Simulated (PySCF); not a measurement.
# Solver options tried on K²⁺, part 2 of 2

PySCF 2.14.0; each run moves one setting of the base script, with the edits that it forces.

## 6. Cycle limit 8

Variant 4 changes cycle limit: 50 → 8.

File input.py:

```python
from pyscf import gto, scf, cc

mol = gto.M(
    atom='K 0 0 0',
    basis='6-311++g**',
    charge=2,
    spin=1,
    verbose=4,
)
mf = scf.ROHF(mol)
mf.max_cycle = 8
mf.kernel()
mycc = cc.CCSD(mf, frozen=5)
mycc.kernel()
mycc.ccsd_t()
mf.dip_moment()
print('orbital energies (hartree):', mf.mo_energy[..., max(0, mol.nelec[1]-3):mol.nelec[0]+3].round(4))
```

Launch:

```bash
$ OMP_NUM_THREADS=1 python input.py
```

What it wrote:

```text
[... 30 set-up lines left out, the same as in an earlier log ...]
SCF max_cycles = 8
[... 4 set-up lines left out, the same as in an earlier log ...]
init E= -599.02770192608
  HOMO = -0.943685180384031  LUMO = -0.06219345102347  gap/eV = 23.98661
cycle= 1 E= -597.82306494116  delta_E=  1.2  |g|= 0.521  |ddm|= 0.817
  HOMO = -1.53234170114975  LUMO = -0.400767804394503  gap/eV = 30.79169
cycle= 2 E= -597.874557337837  delta_E= -0.0515  |g|= 0.154  |ddm|= 0.368
  HOMO = -1.44435000619408  LUMO = -0.392553541160664  gap/eV = 28.62084
cycle= 3 E= -597.875914364985  delta_E= -0.00136  |g|= 0.011  |ddm|= 0.0475
  HOMO = -1.43343197009306  LUMO = -0.391256166028096  gap/eV = 28.35905
cycle= 4 E= -597.875931891123  delta_E= -1.75e-05  |g|= 0.00127  |ddm|= 0.00775
  HOMO = -1.4335355652268  LUMO = -0.391214874792991  gap/eV = 28.36299
cycle= 5 E= -597.875932275667  delta_E= -3.85e-07  |g|= 0.000114  |ddm|= 0.000985
  HOMO = -1.43354212007512  LUMO = -0.391212763516642  gap/eV = 28.36323
cycle= 6 E= -597.875932279359  delta_E= -3.69e-09  |g|= 1.07e-05  |ddm|= 9.86e-05
  HOMO = -1.43354312463508  LUMO = -0.39121272777803  gap/eV = 28.36325
cycle= 7 E= -597.875932279381  delta_E= -2.26e-11  |g|= 4.58e-07  |ddm|= 7.62e-06
  HOMO = -1.43354324449006  LUMO = -0.391212746083171  gap/eV = 28.36326
Extra cycle  E= -597.875932279383  delta_E= -1.14e-12  |g|= 7.59e-08  |ddm|= 3.33e-07
converged SCF energy = -597.875932279383

WARN: RCCSD method does not support ROHF method. ROHF object is converted to UHF object and UCCSD method is called.

******** <class 'pyscf.cc.uccsd.UCCSD'> ********
CC2 = 0
CCSD nocc = (np.int64(4), np.int64(3)), nmo = (38, 38)
frozen orbitals 5
max_cycle = 50
direct = 0
conv_tol = 1e-07
conv_tol_normt = 1e-06
diis_space = 6
diis_start_cycle = 0
diis_start_energy_diff = 1e+09
Init t2, MP2 energy = -0.130805923224831
Init E_corr(UCCSD) = -0.134403021851113
cycle = 1  E_corr(UCCSD) = -0.151609790392226  dE = -0.0172067685  norm(t1,t2) = 0.0307843
cycle = 2  E_corr(UCCSD) = -0.154648653015375  dE = -0.00303886262  norm(t1,t2) = 0.0086958
cycle = 3  E_corr(UCCSD) = -0.15578103450759  dE = -0.00113238149  norm(t1,t2) = 0.00326688
cycle = 4  E_corr(UCCSD) = -0.155747329892177  dE = 3.37046154e-05  norm(t1,t2) = 0.000361794
cycle = 5  E_corr(UCCSD) = -0.155747887215925  dE = -5.57323748e-07  norm(t1,t2) = 4.92797e-05
cycle = 6  E_corr(UCCSD) = -0.155747976715571  dE = -8.94996459e-08  norm(t1,t2) = 7.47731e-06
cycle = 7  E_corr(UCCSD) = -0.155747990151092  dE = -1.34355207e-08  norm(t1,t2) = 1.70569e-06
cycle = 8  E_corr(UCCSD) = -0.155748001047617  dE = -1.08965257e-08  norm(t1,t2) = 2.86859e-07
UCCSD converged
E(UCCSD) = -598.0316802804302  E_corr = -0.1557480010476175
UCCSD(T) correction = -0.00217097422437048

WARN: System has nonzero charge 2; the dipole moment is origin-dependent.
Location of origin: [0. 0. 0.]

Dipole moment(X, Y, Z, Debye):  0.00000,  0.00000, -0.00000
orbital energies (hartree): [-2.4776 -1.6914 -1.6914 -1.4335 -0.3912 -0.2985 -0.2949]
```

Run time: 1.7 s. Hardware: 1 thread of Arm Neoverse V2, shared host.

Outcome: E(SCF) = -597.875932 Eh (no change), 7 cycles, E(CCSD) − E(SCF) = -0.15575 Eh, (T) = -0.00217 Eh.

## 7. Convergence threshold 1e-16 hartree

Variant 5 changes convergence threshold: default → 1e-16 hartree.

File input.py:

```python
from pyscf import gto, scf, cc

mol = gto.M(
    atom='K 0 0 0',
    basis='6-311++g**',
    charge=2,
    spin=1,
    verbose=4,
)
mf = scf.ROHF(mol)
mf.conv_tol = 1e-16
mf.kernel()
mycc = cc.CCSD(mf, frozen=5)
mycc.kernel()
mycc.ccsd_t()
mf.dip_moment()
print('orbital energies (hartree):', mf.mo_energy[..., max(0, mol.nelec[1]-3):mol.nelec[0]+3].round(4))
```

Launch:

```bash
$ OMP_NUM_THREADS=1 python input.py
```

What it wrote:

```text
[... 28 set-up lines left out, the same as in an earlier log ...]
SCF conv_tol = 1e-16
[... 5 set-up lines left out, the same as in an earlier log ...]
Set gradient conv threshold to 1e-08
init E= -599.02770192608
  HOMO = -0.943685180384031  LUMO = -0.06219345102347  gap/eV = 23.98661
cycle= 1 E= -597.82306494116  delta_E=  1.2  |g|= 0.521  |ddm|= 0.817
  HOMO = -1.53234170114975  LUMO = -0.400767804394503  gap/eV = 30.79169
cycle= 2 E= -597.874557337837  delta_E= -0.0515  |g|= 0.154  |ddm|= 0.368
  HOMO = -1.44435000619408  LUMO = -0.392553541160664  gap/eV = 28.62084
cycle= 3 E= -597.875914364985  delta_E= -0.00136  |g|= 0.011  |ddm|= 0.0475
  HOMO = -1.43343197009306  LUMO = -0.391256166028096  gap/eV = 28.35905
cycle= 4 E= -597.875931891123  delta_E= -1.75e-05  |g|= 0.00127  |ddm|= 0.00775
  HOMO = -1.4335355652268  LUMO = -0.391214874792991  gap/eV = 28.36299
cycle= 5 E= -597.875932275667  delta_E= -3.85e-07  |g|= 0.000114  |ddm|= 0.000985
  HOMO = -1.43354212007512  LUMO = -0.391212763516642  gap/eV = 28.36323
cycle= 6 E= -597.875932279359  delta_E= -3.69e-09  |g|= 1.07e-05  |ddm|= 9.86e-05
  HOMO = -1.43354312463508  LUMO = -0.39121272777803  gap/eV = 28.36325
cycle= 7 E= -597.875932279381  delta_E= -2.26e-11  |g|= 4.58e-07  |ddm|= 7.62e-06
  HOMO = -1.43354324670362  LUMO = -0.391212747330165  gap/eV = 28.36326
cycle= 8 E= -597.875932279382  delta_E= -1.02e-12  |g|= 5.05e-08  |ddm|= 3.65e-07
  HOMO = -1.4335432493711  LUMO = -0.391212749233949  gap/eV = 28.36326
cycle= 9 E= -597.875932279382  delta_E= 2.27e-13  |g|= 8.16e-09  |ddm|= 5.14e-08
  HOMO = -1.43354324887615  LUMO = -0.391212749253902  gap/eV = 28.36326
cycle= 10 E= -597.875932279382  delta_E= -2.27e-13  |g|= 4.41e-09  |ddm|= 3.66e-09
  HOMO = -1.43354324906083  LUMO = -0.391212749295922  gap/eV = 28.36326
cycle= 11 E= -597.875932279382  delta_E= 5.68e-13  |g|= 3.29e-09  |ddm|= 1.01e-09
  HOMO = -1.43354324885656  LUMO = -0.391212749287061  gap/eV = 28.36326
cycle= 12 E= -597.875932279382  delta_E= 2.27e-13  |g|= 2.44e-09  |ddm|= 8.48e-10
  HOMO = -1.43354324873899  LUMO = -0.391212749278425  gap/eV = 28.36326
cycle= 13 E= -597.875932279382  delta_E= -6.82e-13  |g|= 1.95e-09  |ddm|= 4.7e-10
  HOMO = -1.43354324875992  LUMO = -0.391212749283224  gap/eV = 28.36326
cycle= 14 E= -597.875932279382  delta_E= -1.14e-13  |g|= 1.6e-09  |ddm|= 3.73e-10
  HOMO = -1.43354324873621  LUMO = -0.391212749276289  gap/eV = 28.36326
cycle= 15 E= -597.875932279382  delta_E= 1.14e-13  |g|= 1.36e-09  |ddm|= 2.89e-10
  HOMO = -1.43354324871835  LUMO = -0.391212749261816  gap/eV = 28.36326
cycle= 16 E= -597.875932279382  delta_E= 2.27e-13  |g|= 1.3e-09  |ddm|= 3.63e-10
  HOMO = -1.43354324871473  LUMO = -0.391212749273463  gap/eV = 28.36326
cycle= 17 E= -597.875932279382  delta_E= -1.14e-13  |g|= 6.44e-10  |ddm|= 1.31e-09
  HOMO = -1.43354324873534  LUMO = -0.391212749278817  gap/eV = 28.36326
cycle= 18 E= -597.875932279383  delta_E= -3.41e-13  |g|= 4.27e-10  |ddm|= 2.28e-10
  HOMO = -1.43354324874387  LUMO = -0.391212749281606  gap/eV = 28.36326
cycle= 19 E= -597.875932279382  delta_E= 2.27e-13  |g|= 3.11e-10  |ddm|= 1.21e-10
  HOMO = -1.4335432487529  LUMO = -0.391212749283927  gap/eV = 28.36326
cycle= 20 E= -597.875932279382  delta_E=    0  |g|= 2.29e-10  |ddm|= 9.27e-11
  HOMO = -1.43354324876168  LUMO = -0.391212749289281  gap/eV = 28.36326
Extra cycle  E= -597.875932279382  delta_E= 1.14e-13  |g|= 4.88e-11  |ddm|= 2.06e-10
converged SCF energy = -597.875932279382

WARN: RCCSD method does not support ROHF method. ROHF object is converted to UHF object and UCCSD method is called.

******** <class 'pyscf.cc.uccsd.UCCSD'> ********
CC2 = 0
CCSD nocc = (np.int64(4), np.int64(3)), nmo = (38, 38)
frozen orbitals 5
max_cycle = 50
direct = 0
conv_tol = 1e-07
conv_tol_normt = 1e-06
diis_space = 6
diis_start_cycle = 0
diis_start_energy_diff = 1e+09
Init t2, MP2 energy = -0.130805922877281
Init E_corr(UCCSD) = -0.134403021477059
cycle = 1  E_corr(UCCSD) = -0.151609790237899  dE = -0.0172067688  norm(t1,t2) = 0.0307843
cycle = 2  E_corr(UCCSD) = -0.154648652964277  dE = -0.00303886273  norm(t1,t2) = 0.0086958
cycle = 3  E_corr(UCCSD) = -0.155781034514883  dE = -0.00113238155  norm(t1,t2) = 0.00326688
cycle = 4  E_corr(UCCSD) = -0.155747329900053  dE = 3.37046148e-05  norm(t1,t2) = 0.000361794
cycle = 5  E_corr(UCCSD) = -0.155747887223534  dE = -5.5732348e-07  norm(t1,t2) = 4.92797e-05
cycle = 6  E_corr(UCCSD) = -0.155747976723237  dE = -8.9499703e-08  norm(t1,t2) = 7.47731e-06
cycle = 7  E_corr(UCCSD) = -0.155747990158739  dE = -1.34355028e-08  norm(t1,t2) = 1.70569e-06
cycle = 8  E_corr(UCCSD) = -0.155748001055269  dE = -1.08965294e-08  norm(t1,t2) = 2.86859e-07
UCCSD converged
E(UCCSD) = -598.0316802804375  E_corr = -0.1557480010552689
UCCSD(T) correction = -0.00217097420081087

WARN: System has nonzero charge 2; the dipole moment is origin-dependent.
Location of origin: [0. 0. 0.]

Dipole moment(X, Y, Z, Debye): -0.00000, -0.00000,  0.00000
orbital energies (hartree): [-2.4776 -1.6914 -1.6914 -1.4335 -0.3912 -0.2985 -0.2949]
```

It took 1.8 s on 1 thread of Arm Neoverse V2, shared host.

Outcome: E(SCF) = -597.875932 Eh (no change), 20 cycles, E(CCSD) − E(SCF) = -0.15575 Eh, (T) = -0.00217 Eh.

## 8. Level shift -0.2 hartree

Variant 6 changes level shift: none → -0.2 hartree.

File input.py:

```python
from pyscf import gto, scf, cc

mol = gto.M(
    atom='K 0 0 0',
    basis='6-311++g**',
    charge=2,
    spin=1,
    verbose=4,
)
mf = scf.ROHF(mol)
mf.level_shift = -0.2
mf.kernel()
mycc = cc.CCSD(mf, frozen=5)
mycc.kernel()
mycc.ccsd_t()
mf.dip_moment()
print('orbital energies (hartree):', mf.mo_energy[..., max(0, mol.nelec[1]-3):mol.nelec[0]+3].round(4))
```

Launch:

```bash
$ OMP_NUM_THREADS=1 python input.py
```

What it wrote:

```text
[... 23 set-up lines left out, the same as in an earlier log ...]
level_shift factor = -0.2
[... 11 set-up lines left out, the same as in an earlier log ...]
init E= -599.02770192608
  HOMO = -0.943697682093084  LUMO = -0.190624724319769  gap/eV = 20.49216
cycle= 1 E= -597.821854943723  delta_E= 1.21  |g|= 0.528  |ddm|= 0.818
  HOMO = -1.63449576408601  LUMO = -0.600764280476602  gap/eV = 28.12927
cycle= 2 E= -597.872826847283  delta_E= -0.051  |g|= 0.189  |ddm|= 0.408
  HOMO = -1.54230992486573  LUMO = -0.592346112861093  gap/eV = 25.84983
cycle= 3 E= -597.875900476432  delta_E= -0.00307  |g|= 0.0113  |ddm|= 0.078
  HOMO = -1.53349295649355  LUMO = -0.591239715474438  gap/eV = 25.64002
cycle= 4 E= -597.875932099397  delta_E= -3.16e-05  |g|= 0.000743  |ddm|= 0.00982
  HOMO = -1.53351580924835  LUMO = -0.591210115274997  gap/eV = 25.64144
cycle= 5 E= -597.875932274081  delta_E= -1.75e-07  |g|= 0.000114  |ddm|= 0.000733
  HOMO = -1.53354286543816  LUMO = -0.59121292402765  gap/eV = 25.64210
cycle= 6 E= -597.875932279186  delta_E= -5.1e-09  |g|= 1.82e-05  |ddm|= 0.000123
  HOMO = -1.53354317159945  LUMO = -0.591212709529062  gap/eV = 25.64212
cycle= 7 E= -597.875932279379  delta_E= -1.93e-10  |g|= 2.45e-06  |ddm|= 2.21e-05
  HOMO = -1.43354358176381  LUMO = -0.391212794064067  gap/eV = 28.36327
Extra cycle  E= -597.875932279382  delta_E= -3.07e-12  |g|= 5.33e-07  |ddm|= 2.21e-06
converged SCF energy = -597.875932279382

WARN: RCCSD method does not support ROHF method. ROHF object is converted to UHF object and UCCSD method is called.

******** <class 'pyscf.cc.uccsd.UCCSD'> ********
CC2 = 0
CCSD nocc = (np.int64(4), np.int64(3)), nmo = (38, 38)
frozen orbitals 5
max_cycle = 50
direct = 0
conv_tol = 1e-07
conv_tol_normt = 1e-06
diis_space = 6
diis_start_cycle = 0
diis_start_energy_diff = 1e+09
Init t2, MP2 energy = -0.130805934797695
Init E_corr(UCCSD) = -0.13440303398064
cycle = 1  E_corr(UCCSD) = -0.15160979311617  dE = -0.0172067591  norm(t1,t2) = 0.0307843
cycle = 2  E_corr(UCCSD) = -0.15464865360882  dE = -0.00303886049  norm(t1,t2) = 0.0086958
cycle = 3  E_corr(UCCSD) = -0.155781034403318  dE = -0.00113238079  norm(t1,t2) = 0.00326688
cycle = 4  E_corr(UCCSD) = -0.155747329809029  dE = 3.37045943e-05  norm(t1,t2) = 0.000361794
cycle = 5  E_corr(UCCSD) = -0.155747887129503  dE = -5.57320474e-07  norm(t1,t2) = 4.92797e-05
cycle = 6  E_corr(UCCSD) = -0.155747976629506  dE = -8.95000028e-08  norm(t1,t2) = 7.47731e-06
cycle = 7  E_corr(UCCSD) = -0.155747990065034  dE = -1.34355284e-08  norm(t1,t2) = 1.70568e-06
cycle = 8  E_corr(UCCSD) = -0.15574800096156  dE = -1.08965265e-08  norm(t1,t2) = 2.86859e-07
UCCSD converged
E(UCCSD) = -598.0316802803434  E_corr = -0.1557480009615604
UCCSD(T) correction = -0.00217097464789653

WARN: System has nonzero charge 2; the dipole moment is origin-dependent.
Location of origin: [0. 0. 0.]

Dipole moment(X, Y, Z, Debye):  0.00000, -0.00000, -0.00000
orbital energies (hartree): [-2.4776 -1.6914 -1.6914 -1.4335 -0.3912 -0.2985 -0.2949]
```

Wall time 1.8 s (1 thread of Arm Neoverse V2, shared host).

Result: E(SCF) = -597.875932 Eh (no change), 7 cycles, E(CCSD) − E(SCF) = -0.15575 Eh, (T) = -0.00217 Eh.

## 9. Side by side

What follows sums up all 2 parts.

```csv
run,E(SCF) (hartree),from base (eV),cycles,after the SCF
base,-597.875932,0,7,"CCSD(T) correlation -4.297 eV, core frozen"
DIIS space off,-597.875932,0.0000,8,"CCSD(T) correlation -4.297 eV, core frozen"
initial guess random,-597.875932,0.0000,7,"CCSD(T) correlation -4.297 eV, core frozen"
second-order solver on,-597.875932,0.0000,3 macro,"CCSD(T) correlation -4.297 eV, core frozen"
cycle limit 8,-597.875932,0.0000,7,"CCSD(T) correlation -4.297 eV, core frozen"
convergence threshold 1e-16 hartree,-597.875932,0.0000,20,"CCSD(T) correlation -4.297 eV, core frozen"
level shift -0.2 hartree,-597.875932,0.0000,7,"CCSD(T) correlation -4.297 eV, core frozen"
```

Wall time on 1 thread of Arm Neoverse V2, shared host, start-up included: base 1.7 s; DIIS space off 1.7 s; initial guess random 1.7 s; second-order solver on 1.9 s; cycle limit 8 1.7 s; convergence threshold 1e-16 hartree 1.8 s; level shift -0.2 hartree 1.8 s.

Distance from each run's final energy (log10 hartree) by cycle:

```csv
run,cycle 1,cycle 2,cycle 3,cycle 5,cycle 8,cycle 12
base,-1.3,-2.9,-4.7,-8.4,done,done
DIIS space off,-1.3,-2.9,-4.3,-7.2,< -11,done
initial guess random,-1.3,-2.9,-4.7,-8.4,done,done
second-order solver on,-6.5,< -11,< -11,done,done,done
cycle limit 8,-1.3,-2.9,-4.7,-8.4,done,done
convergence threshold 1e-16 hartree,-1.3,-2.9,-4.7,-8.4,< -11,< -11
level shift -0.2 hartree,-1.3,-2.5,-4.5,-8.3,done,done
```

No change of the SCF energy comes from DIIS space off or initial guess random or second-order solver on or cycle limit 8 or convergence threshold 1e-16 hartree or level shift -0.2 hartree. PySCF falls back to minao for a guess that it doesn't know or can't read, so that run repeats the base. With DIIS space off, initial guess random, cycle limit 8, level shift -0.2 hartree the path hardly changes: 7 to 8 cycles against 7.
